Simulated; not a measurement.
# TmH: from a guess to a relaxed structure

Where does this trial cell of TmH go when cell and atoms are let free?

Computed with an electronic-structure code (DFT PBE, scalar-relativistic, plane waves, PAW; 4f electrons in the core of a trivalent norm-conserving potential, unless a step's input says otherwise).

### Step 1. Starting point

It takes space group Fd-3m (No. 227, cubic). The conventional cell has a = 6.647 Å, b = 6.647 Å, c = 6.647 Å, α = 90.00°, β = 90.00°, γ = 90.00°. Around Tm (site symmetry -43m) lie 4 Tm at 2.88 Å and 4 H at 2.88 Å. Around H (site symmetry -43m) lie 4 Tm at 2.88 Å and 4 H at 2.88 Å.

Structure file:

```
Tm H
1.0
     0.00000    3.32334    3.32334
     3.32334    0.00000    3.32334
     3.32334    3.32334    0.00000
Tm H
2 2
Direct
  0.75000 0.75000 0.75000
  0.50000 0.50000 0.50000
  0.00000 0.00000 0.00000
  0.25000 0.25000 0.25000
```

Recipe of the guess: random cell by space group and Wyckoff sites (Fd-3m, No. 227). The dimensions are guesses.

### Step 2. A first look at the guess

input.yaml

```yaml
crystal:
  lattice:
    - [0.0, 3.32334417, 3.32334417]
    - [3.32334417, 0.0, 3.32334417]
    - [3.32334417, 3.32334417, 0.0]
  atoms:
    - { symbol: Tm, position: [0.75, 0.75, 0.75] }
    - { symbol: Tm, position: [0.5, 0.5, 0.5] }
    - { symbol: H, position: [0.0, 0.0, 0.0] }
    - { symbol: H, position: [0.25, 0.25, 0.25] }
basis:
  ecutwfc: 690
kpoints:
  mp_grid: { grid: [4, 4, 4] }
hamiltonian:
  xc: pbe
  pseudopotentials:
    kind: paw
    paw: { Tm: "pseudopotentials/pbe/nc/lanthanide_3plus/Tm.nc.paw" }
scf:
  occupations: { method: gaussian, width: 0.1 }
  lower_state_search: "off"
output:
  forces: true
  stress: true
  eigenvalues: true
```

On the command line:

```sh
dft run input.yaml --threads 1 --pin off --max-ram 2560MiB --backend cpu --events-out ev --progress --plain --runs-dir out
```

What it wrote, cut to the lines that bear on the results:

```text
Warning: RAYON_NUM_THREADS=1 ignored (pool sized by the plan → 1); use --threads N
Tm: read from a norm-conserving record beside PAW files; such a site has no one-centre terms, and under a hybrid no exact exchange with its core (scaled_semilocal), whatever hamiltonian.pseudopotentials.frozen_core_exchange says
[...]
Pseudopotentials: kind: paw
Pseudopotential: Tm, nc, valence charge 11, recommended cutoff 680.284656 eV (normal), <dir>
Pseudopotential: H, paw, valence charge 1, recommended cutoff 420 eV (normal), H.paw
Functional definition: PBE
[...]
Crystal: 4 atoms, lattice volume = 73.410 Å³
Basis set: ecut = 690 eV, 2975 PW (Γ), exchange–correlation on 90×90×90 points (8 copies of the dense FFT grid, shifted against one another)
[...]
E sigma→0 (E₀):  -2522.465952 eV
Entropy (-TS):   -0.030785 eV (-7.696 meV/atom)
Fermi energy:    8.361490 eV
[...]
--- Forces (eV/Å), atoms counted from 1 ---
  atom   1  Tm    -0.00000000     0.00000000     0.00000000
  atom   2  Tm    -0.00000000    -0.00000000     0.00000000
  atom   3  H      0.00000000    -0.00000000     0.00000000
  atom   4  H      0.00000000     0.00000000    -0.00000000
[...]
--- Stress (GPa, compression-positive) ---
        0.312824      -0.000000      -0.000000
       -0.000000       0.312824      -0.000000
        0.000000      -0.000000       0.312824
  P = ⅓ Tr σ = 0.3128 GPa (3.128 kbar)
--- Band table (eV; the first three rows and the last of 8) ---
  k-point 0: bands = ["-45.1033", "-44.8374", "-18.2333", "-18.2333", "-18.2333", "-17.4485", "-17.4485", "-17.4485", "1.6515", "7.6021", "7.9994", "7.9994", "8.6171", "8.6171", "8.6171", "10.2791"]
[...]
```

Wall time 3.1 s (1 thread of AMD EPYC (Zen 3), shared host); peak memory 0.35 GiB.

From the probe: pressure 0.3 GPa, largest force 0.00 eV/Å, gap on this mesh none (metal). A cheap, loose relaxation comes first.

### Step 3. Rough relaxation on the coarse mesh

input.yaml, as its differences from that of step 2:

```diff
@@ -26 +26,6 @@
   eigenvalues: true
+relax:
+  adjacent_minimum: "off"
+  f_tol: 0.04
+  max_steps: 70
+  cell: { stress_tol: 0.4 }
```

On the command line:

```sh
dft run input.yaml --threads 1 --pin off --max-ram 2560MiB --backend cpu --events-out ev --progress --plain --runs-dir out
```

What it wrote, cut to the lines that bear on the results:

```text
Warning: RAYON_NUM_THREADS=1 ignored (pool sized by the plan → 1); use --threads N
Tm: read from a norm-conserving record beside PAW files; such a site has no one-centre terms, and under a hybrid no exact exchange with its core (scaled_semilocal), whatever hamiltonian.pseudopotentials.frozen_core_exchange says
[...]
[... 2 set-up lines as earlier in the session ...]
[...]
--- Relaxed structure (1 steps of the walk, 1 accepted, 1 SCFs on fresh bases) ---
  F+E_penalty+E_count = -2522.48134513 eV   max|allowed force component| = 1.851e-17 eV/Å   (the final SCF, on the basis selected at the relaxed cell)
  cell:  # Å, volume = 73.4101 Å³
    - [0.0, 3.32334417, 3.32334417]
    - [3.32334417, 0.0, 3.32334417]
    - [3.32334417, 3.32334417, 0.0]
  atoms:
    - { symbol: Tm, position: [0.75, 0.75, 0.75] }
    - { symbol: Tm, position: [0.5, 0.5, 0.5] }
    - { symbol: H, position: [0.0, 0.0, 0.0] }
    - { symbol: H, position: [0.25, 0.25, 0.25] }
```

It took 7.4 s on 1 thread of AMD EPYC (Zen 3), shared host; peak memory 0.36 GiB.

The steps of the relaxation:

```
step  energy from step 1 (eV/cell)  largest force component (eV/Å)  pressure (GPa)  volume (Å³)
   1                        0.0000                          0.0000            0.31        73.41
   2                        0.0000                          0.0000            0.31        73.41
```

Step 1 is the start. Step 2 repeats the geometry before it on a plane-wave basis chosen anew for that cell, so its energy need not be comparable with the rows above.

Lengths and angles in the start's conventional setting:

|  | before | after | change |
| --- | --- | --- | --- |
| a (Å) | 6.647 | 6.647 | 0.0 % |
| b (Å) | 6.647 | 6.647 | 0.0 % |
| c (Å) | 6.647 | 6.647 | 0.0 % |
| volume (Å³/atom) | 18.35 | 18.35 | 0.0 % |
| shortest distance (Å) | 2.878 | 2.878 | 0.0 % |
| space group (0.01 Å) | Fd-3m | Fd-3m | same |

The run keeps the 48 symmetry operations of the start, so it could not have lowered the symmetry.

(Continued in part 2 of 3.)
